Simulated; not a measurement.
# CH5OSSi: vertical spin-state energies in Python

Which spin state of CH5OSSi lies lowest at this geometry? A script is to give vertical spin-state energies; the system is CH5OSSi. SMILES: CO[SiH2][S].

Program: the Python package of the program. Level of theory: Hartree-Fock/pcseg-2. These are calculated values, not measurements.

**1. The system**

Bond lengths: C1–O2 1.367 Å, O2–Si3 1.655 Å, Si3–S4 2.144 Å, C1–H5 1.130 Å, C1–H6 1.065 Å, C1–H7 1.108 Å, Si3–H8 1.541 Å, Si3–H9 1.419 Å. Angles: C1–O2–Si3 116.8°, O2–C1–H5 108.3°, O2–C1–H6 117.1°, O2–C1–H7 111.8°, H5–C1–H6 105.9°, H5–C1–H7 102.2°, H6–C1–H7 110.3°, O2–Si3–S4 108.6°, O2–Si3–H8 108.5°, O2–Si3–H9 110.5°, S4–Si3–H8 105.8°, S4–Si3–H9 110.8°, H8–Si3–H9 112.4°.

No structure file is read: the coordinates are typed or built in the script.

**2. Script**

Contents of spin_ch5ossi.py:

```python
'''Vertical spin-state energies of CH5OSSi.'''

import dft as az

BASIS_SET = 'pcseg-2'
XC = 'HF'

system = (
    az.Crystal.molecule()
    .atom('C', [-0.8332, 0.9046, 0.4277])
    .atom('O', [0.4515, 0.7353, -0.0071])
    .atom('Si', [0.8652, -0.7756, -0.5407])
    .atom('S', [1.2561, -2.0195, 1.1613])
    .atom('H', [-0.9894, 2.0003, 0.6574])
    .atom('H', [-1.1207, 0.3775, 1.3077])
    .atom('H', [-1.568, 0.7287, -0.3822])
    .atom('H', [2.2006, -0.675, -1.3033])
    .atom('H', [-0.1736, -1.3226, -1.3381])
)

base = system.calculation()
base = base.basis(gaussian=BASIS_SET).functional(XC)
found = {}
for unpaired in [1, 3, 5]:
    data = base.spin('collinear', total=unpaired).run().report
    s = unpaired / 2
    found[unpaired] = data['free_energy_ev']
    print(f'2S+1 = {unpaired + 1}: E = {found[unpaired]:.5f} eV, <S^2> = {abs(data["mean_field"]["state"]["spin_squared"]):.3f} (pure state {s * (s + 1):.2f})')
lowest = min(found, key=found.get)
for unpaired, e in found.items():
    print(f'multiplicity {unpaired + 1}: {23.060548 * (e - found[lowest]):.1f} kcal/mol above the lowest')
```

**3. What the engine is handed**

The package turns the script's settings into the engine's input (first run):

```yaml
crystal:
  periodic: [false, false, false]
  atoms:
    - { symbol: C, position_ang: [-0.8332, 0.9046, 0.4277] }
    - { symbol: O, position_ang: [0.4515, 0.7353, -0.0071] }
    - { symbol: Si, position_ang: [0.8652, -0.7756, -0.5407] }
    - { symbol: S, position_ang: [1.2561, -2.0195, 1.1613] }
    - { symbol: H, position_ang: [-0.9894, 2.0003, 0.6574] }
    - { symbol: H, position_ang: [-1.1207, 0.3775, 1.3077] }
    - { symbol: H, position_ang: [-1.568, 0.7287, -0.3822] }
    - { symbol: H, position_ang: [2.2006, -0.675, -1.3033] }
    - { symbol: H, position_ang: [-0.1736, -1.3226, -1.3381] }
basis:
  gaussian:
    orbitals: pcseg-2
hamiltonian:
  xc: hf
magnetization:
  spin_polarized: true
  initial_magnetization: 1.0
```

**4. Launch**

Run with:

```
$ python spin_ch5ossi.py
```

The program printed:

```text
2S+1 = 2: E = -21828.98517 eV, <S^2> = 0.761 (pure state 0.75)
2S+1 = 4: E = -21822.72424 eV, <S^2> = 3.770 (pure state 3.75)
2S+1 = 6: E = -21815.76438 eV, <S^2> = 8.783 (pure state 8.75)
multiplicity 2: 0.0 kcal/mol above the lowest
multiplicity 4: 144.4 kcal/mol above the lowest
multiplicity 6: 304.9 kcal/mol above the lowest
```

Run time: 3.8 min. Hardware: 1 thread of Arm Neoverse V1, shared host; peak memory 0.78 GiB.

**5. Inputs of later runs**

The engine's inputs for the other runs:

Run 2, against run 1:

```diff
@@ -20 +20 @@
-  initial_magnetization: 1.0
+  initial_magnetization: 3.0
```

Run 3, against run 1:

```diff
@@ -20 +20 @@
-  initial_magnetization: 1.0
+  initial_magnetization: 5.0
```

**6. The engine's runs**

One row for each of the 3 runs:

```
run  2S+1  energy from run 1 (eV)  <S²>  SCF cycles  CPU time (s)
  1     2                  0.0000  0.76         101            35
  2     4                  6.2609  3.77         449           110
  3     6                 13.2208  8.78         449            85
```

**7. Summary of results**

```
        quantity             value
   runs compared                 3
          lowest  run 1 (2S+1 = 2)
next above it by          6.261 eV
```

In order: multiplicity 2 (+0.00 eV), multiplicity 4 (+6.26 eV) and multiplicity 6 (+13.22 eV), all at the one geometry. Notes:
- The geometry is a force-field or estimated start, not a minimum of this method, and the basis set is short of its limit. All parts are taken at fixed geometry, without zero-point energy.
- The species is open-shell (spin multiplicity 2).
